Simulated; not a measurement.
# SmAgTe2: one candidate of a structure search

Aim: relax a trial structure of SmAgTe2 and see where it ends.

Program: an electronic-structure code. Level of theory: DFT PBE, scalar-relativistic, plane waves, PAW; 4f electrons in the core of a trivalent norm-conserving potential. These are calculated values, not measurements.

1 further run of the same task is left out (it didn't finish).

## (1) Starting point

Symmetry: R-3m, No. 166, trigonal system. The conventional cell has a = 4.159 Å, b = 4.159 Å, c = 20.380 Å, α = 90.00°, β = 90.00°, γ = 120.00°. Sm (site symmetry -3m) is surrounded by 6 Te at 3.00 Å. Ag (site symmetry -3m) has 6 Te at 2.88 Å in its first shell of neighbours. Around Te (site symmetry 3m) lie 3 Ag at 2.88 Å and 3 Sm at 3.00 Å.

Structure file:

```xyz
4
Lattice="2.0793 1.2005 6.7935 -2.0793 1.2005 6.7935 0.0000 -2.4009 6.7935" Properties=species:S:1:pos:R:3 pbc="T T T"
Sm    0.0000    0.0000   10.1902
Ag    0.0000    0.0000    0.0000
Te    0.0000    0.0000    5.1990
Te    0.0000    0.0000   15.1814
```

The cell is invented: species swapped into a database cell of YScS2 (R-3m, No. 166), with Sm on the Y sites, Ag on the Sc sites and Te on the S sites. Its size is a rough estimate.

## (2) The guess as it stands, on a coarse mesh

Contents of input.yaml:

```yaml
crystal:
  lattice:
    - [2.0792709, 1.20046761, 6.79345195]
    - [-2.0792709, 1.20046761, 6.79345195]
    - [0.0, -2.40093523, 6.79345195]
  atoms:
    - { symbol: Sm, position: [0.5, 0.5, 0.5] }
    - { symbol: Ag, position: [0.0, 0.0, 0.0] }
    - { symbol: Te, position: [0.2550981, 0.2550981, 0.2550981] }
    - { symbol: Te, position: [0.7449019, 0.7449019, 0.7449019] }
basis:
  ecutwfc: 690
kpoints:
  mp_grid: { grid: [6, 6, 6] }
hamiltonian:
  xc: pbe
  pseudopotentials:
    kind: paw
    paw: { Sm: "pseudopotentials/pbe/nc/lanthanide_3plus/Sm.nc.paw" }
scf:
  occupations: { method: gaussian, width: 0.1 }
  lower_state_search: "off"
output:
  forces: true
  stress: true
  eigenvalues: true
```

Run with:

```console
> dft run input.yaml --threads 1 --pin off --max-ram 2560MiB --backend cpu --events-out ev --progress --plain --runs-dir out
```

What it wrote, shortened:

```text
[...]
SCF converged after 10 iterations
Free energy (F): -22643.408360 eV
[...]
E sigma→0 (E₀):  -22643.407684 eV
Entropy (-TS):   -0.001354 eV (-0.338 meV/atom)
Fermi energy:    13.003727 eV
[...]
--- Forces (eV/Å), atoms counted from 1 ---
  atom   1  Sm    -0.00000000     0.00000000    -0.00000000
  atom   2  Ag    -0.00000000     0.00000000    -0.00000000
  atom   3  Te     0.00000000    -0.00000000     0.16447708
  atom   4  Te     0.00000000     0.00000000    -0.16447708
[...]
--- Stress (GPa, compression-positive) ---
       13.554854       0.000000       0.000000
        0.000000      13.554854       0.000000
       -0.000000       0.000000      11.151770
  P = ⅓ Tr σ = 12.7538 GPa (127.538 kbar)
--- Band table (eV; the first three rows and the last of 32) ---
[...]
```

Wall time 32 s (1 thread of Intel Xeon at 2.50GHz (Skylake/Cascade Lake), shared host); peak memory 0.54 GiB.

Read-out: pressure 12.8 GPa, largest force 0.16 eV/Å, gap on this mesh none (metal). A cheap, loose relaxation comes first.

## (3) A loose first relaxation

Changes to input.yaml since step 2:

```diff
@@ -26 +26,6 @@
   eigenvalues: true
+relax:
+  adjacent_minimum: "off"
+  f_tol: 0.04
+  max_steps: 70
+  cell: { stress_tol: 0.4 }
```

Run with:

```console
> dft run input.yaml --threads 1 --pin off --max-ram 2560MiB --backend cpu --events-out ev --progress --plain --runs-dir out
```

What it wrote:

```text
Warning: RAYON_NUM_THREADS=1 ignored (pool sized by the plan → 1); use --threads N
basis.fft_grid_basis auto: the FFT boxes are laid along the combinations [[1, 0, -1], [0, 1, -1], [0, 0, 1]] of the cell's own vectors, 4.159, 4.159 and 7.205 Å long. The dense box has 36×36×64 points. Along the cell's own vectors, as sized, it would have 64×64×64, 3.16 times as many. Of the 12 symmetry operations that the crystal satisfies within crystal.symmetry.tolerance (time reversal apart; of a slab, those that keep its plane) the dense box along the cell's own vectors carries 12, and the one as laid loses 8 of those. basis.fft_grid_basis: typed keeps the cell's own vectors: state it where this run's energies or levels are differenced outside the engine with another run's, or held beside a run that keeps those vectors.
Sm: read from a norm-conserving record beside PAW files; such a site has no one-centre terms, and under a hybrid no exact exchange with its core (scaled_semilocal), whatever hamiltonian.pseudopotentials.frozen_core_exchange says
Engine: dft, x86_64-unknown-linux-gnu
Pseudopotentials: kind: paw
Pseudopotential: Sm, nc, valence charge 11, recommended cutoff 680.284656 eV (normal), <dir>
Pseudopotential: Ag, paw, valence charge 19, recommended cutoff 420 eV (normal), Ag.paw
Pseudopotential: Te, paw, valence charge 16, recommended cutoff 420 eV (normal), Te.paw
Functional definition: PBE
  parameter kappa = 0.804
  parameter beta = 0.06672455060314922
  exchange = pbe_x(kappa = kappa, mu = beta*pi^2/3)
  correlation = pbe_c(beta = beta)
Crystal: 4 atoms, lattice volume = 101.743 Å³
Basis set: ecut = 690 eV, 4169 PW (Γ), FFT grids on a1−a3, a2−a3, a3, exchange–correlation on 72×72×128 points (8 copies of the dense FFT grid, shifted against one another)
Bands: 38, of which v1, the nominal top of the filled ones, is band 31 counted from 1 (30 counted from 0)
Symmetry: 12 space group operations
Space group: R-3m (ITA 166), of the structure as read, at distance tolerance 4.7e-5 Å
k-points: 32 of 216
Non-local potential: Sm, projectors of the file, l = 0: 2, l = 1: 2, l = 2: 2, l = 3: 1
Non-local potential: Ag, projectors of the file, l = 0: 3, l = 1: 2, l = 2: 2, l = 3: 1
Non-local potential: Te, projectors of the file, l = 0: 2, l = 1: 2, l = 2: 2, l = 3: 2
PAW form: soft (Blöchl's): semilocal exchange-correlation on the pseudo side does not see the compensation charge
PAW one-centre angular grid: Ag, 590 points (default); XC on 64 Gauss nodes
PAW one-centre angular grid: Te, 590 points (default); XC on 64 Gauss nodes
Initial density: superposition of atomic densities (chi_scale 0.1, normalization cell, long waves kept (reshape's long-wave potential 0.04 eV rms))
Initial wavefunctions: pseudopotential atomic-orbital guess
Functional: x = pbe(κ = 0.804, μ = 0.2195149727645171), c = pbe(β = 0.06672455060314922)
SCF iter   1: F=—  HF=-22647.173586 eV  |F-HF|=—  |Δ(HF+E_count)|=         —  Δρ=8.80e-2  dr2=3.48e1  ethr=3.10e-3  ⟨swp⟩=6.9  Hψ=4882  notcnv=0
preconditioner: auto → Kerker (q_TF=auto, 2.512 Å⁻¹)  [metal: Δε(μ)=0.002 eV  Ē_g=6.462 eV  σ=0.100 eV  W_gap=0.01  n_scr=28 (ndim 8)  ℏωp=18.8 eV  f_vac=0.000  D(μ)=3.55/eV (n_scr^D=28)]
SCF iter   2: F=—  HF=-22644.624482 eV  |F-HF|=—  |Δ(HF+E_count)|=    2.55e0  Δρ=3.66e-2  dr2=7.64e0  ethr=3.10e-3  ⟨swp⟩=3.9  Hψ=2586  notcnv=0  defer=49
SCF iter   3: F=—  HF=-22643.742510 eV  |F-HF|=—  |Δ(HF+E_count)|=   8.82e-1  Δρ=1.87e-2  dr2=1.74e0  ethr=3.10e-3  ⟨swp⟩=3.1  Hψ=1667  notcnv=0  defer=48
SCF iter   4: F=—  HF=-22643.432326 eV  |F-HF|=—  |Δ(HF+E_count)|=   3.10e-1  Δρ=5.53e-3  dr2=8.08e-2  ethr=2.81e-3  ⟨swp⟩=3.0  Hψ=1725  notcnv=0  defer=60
SCF iter   5: F=—  HF=-22643.408451 eV  |F-HF|=—  |Δ(HF+E_count)|=   2.39e-2  Δρ=1.60e-3  dr2=3.02e-3  ethr=1.30e-4  ⟨swp⟩=2.1  Hψ=1870  notcnv=0  defer=60
SCF iter   6: F=—  HF=-22643.408263 eV  |F-HF|=—  |Δ(HF+E_count)|=   1.88e-4  Δρ=4.62e-4  dr2=3.98e-4  ethr=4.87e-6  ⟨swp⟩=2.9  Hψ=2192  notcnv=0  defer=60
SCF iter   7: F=—  HF=-22643.408316 eV  |F-HF|=—  |Δ(HF+E_count)|=   5.33e-5  Δρ=2.29e-4  dr2=1.16e-4  ethr=6.42e-7  ⟨swp⟩=2.0  Hψ=1565  notcnv=0  defer=60
SCF iter   8: F=—  HF=-22643.408311 eV  |F-HF|=—  |Δ(HF+E_count)|=   5.03e-6  Δρ=8.03e-5  dr2=1.60e-5  ethr=1.88e-7  ⟨swp⟩=2.2  Hψ=1650  notcnv=0  defer=60
SCF iter   9: F=—  HF=-22643.408361 eV  |F-HF|=—  |Δ(HF+E_count)|=   4.93e-5  Δρ=2.30e-5  dr2=1.24e-6  ethr=2.57e-8  ⟨swp⟩=2.1  Hψ=1658  notcnv=0  defer=60
SCF iter  10: F=-22643.408360 eV  HF=-22643.408361 eV  |F-HF|=3.92e-8  |Δ(HF+E_count)|=   9.15e-8  Δρ=7.16e-6  dr2=8.19e-8  ethr=1.61e-10  ⟨swp⟩=12.9  Hψ=7055  notcnv=0
SCF 1 converged in 10 iterations: F = -22643.408360 eV  dr2 = 8.19e-8
relax step   1: F+E_penalty+E_count = -22643.40836047 eV  Δ(F+E_penalty+E_count) = +0.000e0 eV  max|allowed force component| = 1.645e-1 eV/Å  Δτ_max = 0.0000 Å  P = +12.754 GPa  Ω = 101.743 Å³  (10 SCF iters, dr2 threshold 1.00e-7 eV, accepted)
Crystal: 4 atoms, lattice volume = 116.115 Å³
Basis set: ecut = 690 eV, 4795 PW (Γ), FFT grids on a1−a3, a2−a3, a3, exchange–correlation on 72×72×128 points (8 copies of the dense FFT grid, shifted against one another)
Initial density: handed on by an earlier stage of this run
Initial wavefunctions: those handed on with the density
iter 1 solved again at ethr=1.54e-3 eV; its pass at ethr=3.10e-3 eV (dr2=9.55e-1 eV) is discarded
SCF iter   1: F=—  HF=-22644.204477 eV  |F-HF|=—  |Δ(HF+E_count)|=         —  Δρ=1.13e-2  dr2=9.57e-1  ethr=1.54e-3  ⟨swp⟩=1.6  Hψ=7042  notcnv=0
preconditioner: auto → Resta (q_TF=auto, 2.457 Å⁻¹)  ε∞=6.1  [insulator: Δε(μ)=0.780 eV  Ē_g=7.759 eV  σ=0.100 eV  W_gap=1.00  n_scr=28 (ndim 8)  ℏωp=17.6 eV  f_vac=0.006  D(μ)=0.00/eV (n_scr^D=0)  ε∞_Penn≈6.1]
SCF iter   2: F=—  HF=-22644.035989 eV  |F-HF|=—  |Δ(HF+E_count)|=   1.68e-1  Δρ=3.99e-3  dr2=9.86e-2  ethr=1.54e-3  ⟨swp⟩=3.1  Hψ=1745  notcnv=0
SCF iter   3: F=—  HF=-22644.017006 eV  |F-HF|=—  |Δ(HF+E_count)|=   1.90e-2  Δρ=1.23e-3  dr2=2.94e-3  ethr=1.59e-4  ⟨swp⟩=1.9  Hψ=1682  notcnv=0  defer=26
SCF iter   4: F=—  HF=-22644.016807 eV  |F-HF|=—  |Δ(HF+E_count)|=   1.99e-4  Δρ=7.01e-4  dr2=6.23e-4  ethr=4.74e-6  ⟨swp⟩=2.0  Hψ=1549  notcnv=0  defer=26
SCF iter   5: F=—  HF=-22644.016896 eV  |F-HF|=—  |Δ(HF+E_count)|=   8.89e-5  Δρ=1.87e-4  dr2=5.07e-5  ethr=1.00e-6  ⟨swp⟩=2.0  Hψ=2057  notcnv=0  defer=26
SCF iter   6: F=—  HF=-22644.016939 eV  |F-HF|=—  |Δ(HF+E_count)|=   4.25e-5  Δρ=5.59e-5  dr2=4.53e-6  ethr=8.17e-8  ⟨swp⟩=2.0  Hψ=1564  notcnv=0  defer=26
SCF iter   7: F=—  HF=-22644.016943 eV  |F-HF|=—  |Δ(HF+E_count)|=   4.15e-6  Δρ=1.28e-5  dr2=5.04e-7  ethr=7.31e-9  ⟨swp⟩=2.5  Hψ=1990  notcnv=0  defer=26
SCF iter   8: F=-22644.016943 eV  HF=-22644.016943 eV  |F-HF|=4.04e-8  |Δ(HF+E_count)|=   5.06e-8  Δρ=3.88e-6  dr2=5.06e-8  ethr=6.45e-10  ⟨swp⟩=11.4  Hψ=5432  notcnv=0
SCF 2 converged in 8 iterations: F = -22644.016943 eV  dr2 = 5.06e-8
relax step   2: F+E_penalty+E_count = -22644.01694282 eV  Δ(F+E_penalty+E_count) = -6.086e-1 eV  max|allowed force component| = 3.765e-1 eV/Å  Δτ_max = 0.0222 Å  P = +1.888 GPa  Ω = 116.115 Å³  energy of the carried Pulay correction = -1.094e-4 eV  (8 SCF iters, dr2 threshold 4.00e-7 eV, accepted)
Crystal: 4 atoms, lattice volume = 119.671 Å³
Basis set: ecut = 690 eV, 4979 PW (Γ), FFT grids on a1−a3, a2−a3, a3, exchange–correlation on 72×72×128 points (8 copies of the dense FFT grid, shifted against one another)
iter 1 solved again at ethr=5.57e-5 eV; its pass at ethr=3.10e-3 eV (dr2=3.45e-2 eV) is discarded
SCF iter   1: F=—  HF=-22644.087285 eV  |F-HF|=—  |Δ(HF+E_count)|=         —  Δρ=3.07e-3  dr2=3.53e-2  ethr=5.57e-5  ⟨swp⟩=2.1  Hψ=6020  notcnv=0
preconditioner: auto → Resta (q_TF=auto, 2.445 Å⁻¹)  ε∞=6.7  [insulator: Δε(μ)=0.785 eV  Ē_g=7.275 eV  σ=0.100 eV  W_gap=1.00  n_scr=28 (ndim 8)  ℏωp=17.3 eV  f_vac=0.004  D(μ)=0.00/eV (n_scr^D=0)  ε∞_Penn≈6.7]
SCF iter   2: F=—  HF=-22644.081002 eV  |F-HF|=—  |Δ(HF+E_count)|=   6.28e-3  Δρ=1.25e-3  dr2=3.50e-3  ethr=5.57e-5  ⟨swp⟩=2.3  Hψ=1550  notcnv=0
SCF iter   3: F=—  HF=-22644.080513 eV  |F-HF|=—  |Δ(HF+E_count)|=   4.89e-4  Δρ=5.12e-4  dr2=3.77e-4  ethr=5.65e-6  ⟨swp⟩=2.2  Hψ=1598  notcnv=0
SCF iter   4: F=—  HF=-22644.080590 eV  |F-HF|=—  |Δ(HF+E_count)|=   7.73e-5  Δρ=2.17e-4  dr2=8.50e-5  ethr=6.09e-7  ⟨swp⟩=2.0  Hψ=1595  notcnv=0
SCF iter   5: F=—  HF=-22644.080603 eV  |F-HF|=—  |Δ(HF+E_count)|=   1.25e-5  Δρ=5.59e-5  dr2=4.56e-6  ethr=1.37e-7  ⟨swp⟩=2.0  Hψ=1639  notcnv=0
SCF iter   6: F=-22644.080604 eV  HF=-22644.080604 eV  |F-HF|=1.93e-8  |Δ(HF+E_count)|=   1.00e-6  Δρ=1.65e-5  dr2=3.17e-7  ethr=6.45e-10  ⟨swp⟩=6.3  Hψ=6765  notcnv=0
SCF 3 converged in 6 iterations: F = -22644.080604 eV  dr2 = 3.17e-7
relax step   3: F+E_penalty+E_count = -22644.08060380 eV  Δ(F+E_penalty+E_count) = -6.366e-2 eV  max|allowed force component| = 5.093e-2 eV/Å  Δτ_max = 0.0528 Å  P = +0.500 GPa  Ω = 119.671 Å³  energy of the carried Pulay correction = -1.342e-4 eV  (6 SCF iters, dr2 threshold 4.00e-7 eV, accepted)
Crystal: 4 atoms, lattice volume = 120.808 Å³
Basis set: ecut = 690 eV, 5003 PW (Γ), FFT grids on a1−a3, a2−a3, a3, exchange–correlation on 72×72×128 points (8 copies of the dense FFT grid, shifted against one another)
iter 1 solved again at ethr=4.87e-6 eV; its pass at ethr=3.10e-3 eV (dr2=3.02e-3 eV) is discarded
SCF iter   1: F=—  HF=-22644.084126 eV  |F-HF|=—  |Δ(HF+E_count)|=         —  Δρ=7.87e-4  dr2=3.05e-3  ethr=4.87e-6  ⟨swp⟩=1.9  Hψ=5804  notcnv=0
preconditioner: auto → Resta (q_TF=auto, 2.441 Å⁻¹)  ε∞=6.7  [insulator: Δε(μ)=0.820 eV  Ē_g=7.188 eV  σ=0.100 eV  W_gap=1.00  n_scr=28 (ndim 8)  ℏωp=17.2 eV  f_vac=0.004  D(μ)=0.00/eV (n_scr^D=0)  ε∞_Penn≈6.7]
SCF iter   2: F=—  HF=-22644.083580 eV  |F-HF|=—  |Δ(HF+E_count)|=   5.46e-4  Δρ=2.84e-4  dr2=3.04e-4  ethr=4.87e-6  ⟨swp⟩=2.1  Hψ=1410  notcnv=0
SCF iter   3: F=—  HF=-22644.083574 eV  |F-HF|=—  |Δ(HF+E_count)|=   5.93e-6  Δρ=1.07e-4  dr2=1.87e-5  ethr=4.91e-7  ⟨swp⟩=2.1  Hψ=1574  notcnv=0
SCF iter   4: F=—  HF=-22644.083575 eV  |F-HF|=—  |Δ(HF+E_count)|=   1.32e-6  Δρ=5.11e-5  dr2=4.24e-6  ethr=3.02e-8  ⟨swp⟩=2.0  Hψ=1587  notcnv=0
SCF iter   5: F=-22644.083576 eV  HF=-22644.083576 eV  |F-HF|=4.27e-9  |Δ(HF+E_count)|=   9.90e-7  Δρ=1.44e-5  dr2=2.93e-7  ethr=6.45e-10  ⟨swp⟩=6.7  Hψ=6068  notcnv=0
SCF 4 converged in 5 iterations: F = -22644.083576 eV  dr2 = 2.93e-7
relax step   4: F+E_penalty+E_count = -22644.08357631 eV  Δ(F+E_penalty+E_count) = -2.973e-3 eV  max|allowed force component| = 8.032e-3 eV/Å  Δτ_max = 0.0104 Å  P = +0.073 GPa  Ω = 120.808 Å³  energy of the carried Pulay correction = -1.420e-4 eV  (5 SCF iters, dr2 threshold 4.00e-7 eV, accepted)
Basis set: ecut = 690 eV, 5003 PW (Γ), FFT grids on a1−a3, a2−a3, a3, exchange–correlation on 80×80×128 points (8 copies of the dense FFT grid, shifted against one another)
Initial wavefunctions: pseudopotential atomic-orbital guess (no wavefunctions were taken with the density)
iter 1 solved again at ethr=2.77e-7 eV; its pass at ethr=3.10e-3 eV (dr2=1.72e-4 eV) is discarded
SCF iter   1: F=—  HF=-22644.085080 eV  |F-HF|=—  |Δ(HF+E_count)|=         —  Δρ=2.18e-4  dr2=2.56e-6  ethr=2.77e-7  ⟨swp⟩=4.0  Hψ=8192  notcnv=0
preconditioner: auto → Resta (q_TF=auto, 2.441 Å⁻¹)  ε∞=6.8  [insulator: Δε(μ)=0.804 eV  Ē_g=7.165 eV  σ=0.100 eV  W_gap=1.00  n_scr=28 (ndim 8)  ℏωp=17.2 eV  f_vac=0.004  D(μ)=0.00/eV (n_scr^D=0)  ε∞_Penn≈6.8]
SCF iter   2: F=—  HF=-22644.085490 eV  |F-HF|=—  |Δ(HF+E_count)|=   4.10e-4  Δρ=1.12e-4  dr2=7.20e-7  ethr=4.13e-9  ⟨swp⟩=2.2  Hψ=2069  notcnv=0
SCF iter   3: F=—  HF=-22644.085620 eV  |F-HF|=—  |Δ(HF+E_count)|=   1.30e-4  Δρ=7.19e-6  dr2=4.35e-8  ethr=1.16e-9  ⟨swp⟩=2.0  Hψ=2070  notcnv=0
SCF iter   4: F=—  HF=-22644.085620 eV  |F-HF|=—  |Δ(HF+E_count)|=   1.27e-8  Δρ=2.61e-6  dr2=8.29e-9  ethr=7.02e-11  ⟨swp⟩=2.0  Hψ=2179  notcnv=0
SCF iter   5: F=-22644.085620 eV  HF=-22644.085620 eV  |F-HF|=4.77e-10  |Δ(HF+E_count)|=   5.07e-8  Δρ=7.82e-7  dr2=1.10e-9  ethr=4.13e-12  ⟨swp⟩=6.7  Hψ=5015  notcnv=0
SCF 5 converged in 5 iterations: F = -22644.085620 eV  dr2 = 1.10e-9
relax step   5: F+E_penalty+E_count = -22644.08562025 eV  Δ(F+E_penalty+E_count) = -2.044e-3 eV  max|allowed force component| = 8.197e-3 eV/Å  Δτ_max = 0.0000 Å  P = +0.115 GPa  Ω = 120.808 Å³  stress off target by 1.28e-1 GPa  SCF on the basis re-selected at this cell (its energy is not comparable with the rows above)  (5 SCF iters)
basis re-selected at this cell: Δ(F+E_penalty+E_count) = -2.044e-3 eV, ΔP = +0.043 GPa vs the last step (what re-selecting the basis moved, of the pressure what is left beyond the Pulay correction that the steps carried, after the strain that the cell walked since its last selection, with what the two solves' SCF thresholds leave and, on support functions, any second-order correction that the steps lacked; it is no measure of the basis error at this ecutwfc). The dense FFT grid was sized anew with the basis: this SCF ran on 40×40×64 points, the steps before it on 36×36×64, so part of this shift can come from that change (see relax.cell in the input reference). This SCF's stress stands 1.28e-1 GPa from its target on what of the cell is left free (relax.cell.stress_tol is 4.00e-1 GPa) and its largest allowed force component is 8.20e-3 eV/Å (relax.f_tol is 4.00e-2 eV/Å): within both
SCF converged after 5 iterations
Free energy (F): -22644.085620 eV
Harris-Foulkes:  -22644.085620 eV  (|F-HF|=4.77e-10)
Internal energy: -22644.085620 eV  (E = F + TS)
E sigma→0 (E₀):  -22644.085620 eV
Fermi energy:    10.311725 eV
--- Per-component energies (eV) ---
  E_band       = -930.350642
  E_kinetic    = 1146.772016
  E_local      = -6246.877245  (includes V_loc(G=0)·N_el)
  E_nonlocal   = -504.125071
  E_hartree    = 3239.796146
  E_xc         = -704.043584
  E_vxc        = -628.560371  (∫ρ·V_xc dr)
  E_paw        = -13230.291900  (= ΣΔE_a)
  E_vpaw       = -1177.152743  (= ΣTr[D̂ρ^β])
  E_aug_tail   = 0.000094  (compensation charges beyond the density's cutoff)
  E_ewald      = -6345.316076
  E_smearing   = -0.000000  (= −TS)
  E_closure    = 0.000000  (closes the sum)
  Σ components = -22644.085620   (vs F -22644.085620, Δ=0.00e0)
--- Forces (eV/Å), atoms counted from 1 ---
  atom   1  Sm     0.00000000     0.00000000     0.00000000
  atom   2  Ag     0.00000000    -0.00000000    -0.00000000
  atom   3  Te     0.00000000     0.00000000    -0.00819725
  atom   4  Te     0.00000000    -0.00000000     0.00819725
  max |Σ_I F_I| component: 1.73e-18 eV/Å
--- Stress (GPa, compression-positive) ---
        0.128065       0.000000      -0.000000
        0.000000       0.128065       0.000000
       -0.000000       0.000000       0.090021
  P = ⅓ Tr σ = 0.1154 GPa (1.154 kbar)
--- Band table (eV; the first three rows and the last of 32) ---
  k-point 0: bands = ["-81.1140", "-44.6292", "-44.6292", "-44.6165", "-31.7231", "-26.1861", "-26.1861", "-26.1857", "-26.1857", "-26.1754", "-26.1754", "-26.1738", "-26.1738", "-26.1697", "-26.1694", "-11.1483", "-11.0381", "-11.0381", "-1.3610", "-0.3098", "5.2118", "5.8355", "5.8355", "6.3984", "6.3984", "6.7440", "8.3700", "8.3700", "9.3490", "9.3490", "9.6532", "11.5751", "11.5995", "11.5995", "12.1216", "12.9319", "14.0367", "14.0367"]
  k-point 1: bands = ["-81.1140", "-44.6292", "-44.6292", "-44.6165", "-31.7223", "-26.1859", "-26.1858", "-26.1857", "-26.1855", "-26.1753", "-26.1752", "-26.1740", "-26.1739", "-26.1696", "-26.1693", "-11.1400", "-11.0684", "-11.0443", "-1.1803", "-0.3510", "5.4674", "5.8853", "5.9211", "6.3203", "6.3833", "6.7430", "7.6459", "8.2406", "8.4029", "9.2208", "9.6783", "11.4895", "11.6670", "12.0681", "12.8320", "13.5079", "13.5529", "14.0343"]
  k-point 2: bands = ["-81.1140", "-44.6294", "-44.6292", "-44.6165", "-31.7207", "-26.1860", "-26.1856", "-26.1853", "-26.1849", "-26.1751", "-26.1748", "-26.1742", "-26.1740", "-26.1693", "-26.1691", "-11.1320", "-11.1192", "-11.0565", "-0.8028", "-0.3950", "5.7859", "5.8824", "5.9527", "6.2245", "6.4274", "6.6809", "7.0916", "7.5909", "7.7970", "8.8697", "9.3305", "11.1710", "12.1501", "12.6793", "13.0125", "13.3331", "14.2125", "15.5727"]
  k-point 31: bands = ["-81.1140", "-44.6292", "-44.6292", "-44.6165", "-31.7231", "-26.1861", "-26.1861", "-26.1857", "-26.1857", "-26.1748", "-26.1748", "-26.1744", "-26.1744", "-26.1696", "-26.1696", "-11.1491", "-11.0382", "-11.0382", "-0.9177", "-0.8720", "5.9182", "5.9182", "6.0102", "6.4066", "6.4066", "7.1297", "7.4659", "7.9009", "7.9009", "9.9121", "9.9121", "11.5027", "11.5263", "11.5263", "13.3581", "13.3581", "13.3911", "14.3346"]
--- Relaxed structure (4 steps of the walk, 4 accepted, 1 SCFs on fresh bases) ---
  F+E_penalty+E_count = -22644.08562025 eV   max|allowed force component| = 8.197e-3 eV/Å   (the final SCF, on the basis selected at the relaxed cell)
  cell:  # Å, volume = 120.8081 Å³
    - [2.237260331726816, 1.2916828530603994, 6.96742781648916]
    - [-2.237260331726816, 1.2916828530603994, 6.96742781648916]
    - [-3.3016567013022115e-34, -2.5833657112488453, 6.9674278155384775]
  atoms:
    - { symbol: Sm, position: [0.49999999999999994, 0.49999999999999994, 0.49999999999999994] }
    - { symbol: Ag, position: [6.383807114648236e-20, 6.383807114648237e-20, 6.383807118176298e-20] }
    - { symbol: Te, position: [0.25308591695959287, 0.25308591695959287, 0.2530859169595929] }
    - { symbol: Te, position: [0.746914083040407, 0.746914083040407, 0.746914083040407] }
```

Run time: 2.7 min. Hardware: 1 thread of Intel Xeon at 2.50GHz (Skylake/Cascade Lake), shared host; peak memory 0.6 GiB.

Relaxation path:

| step | energy from step 1 (eV/cell) | largest force component (eV/Å) | pressure (GPa) | volume (Å³) |
| --- | --- | --- | --- | --- |
| 1 | 0.0000 | 0.1645 | 12.75 | 101.74 |
| 2 | -0.6086 | 0.3765 | 1.89 | 116.11 |
| 3 | -0.6722 | 0.0509 | 0.50 | 119.67 |
| 4 | -0.6752 | 0.0080 | 0.07 | 120.81 |
| 5 | -0.6773 | 0.0082 | 0.12 | 120.81 |

Step 1 is the start. Step 5 repeats the geometry before it on a plane-wave basis chosen anew for that cell, so its energy need not be comparable with the rows above.

Lengths and angles in the start's conventional setting:

|  | before | after | change |
| --- | --- | --- | --- |
| a (Å) | 4.159 | 4.475 | +7.6 % |
| b (Å) | 4.159 | 4.475 | +7.6 % |
| c (Å) | 20.380 | 20.902 | +2.6 % |
| volume (Å³/atom) | 25.44 | 30.20 | +18.7 % |
| shortest distance (Å) | 2.882 | 3.080 | +6.9 % |
| space group (0.01 Å) | R-3m | R-3m | same |

The run keeps the 12 symmetry operations of the start, so it could not have lowered the symmetry.

(Part 1 of 2 ends here.)
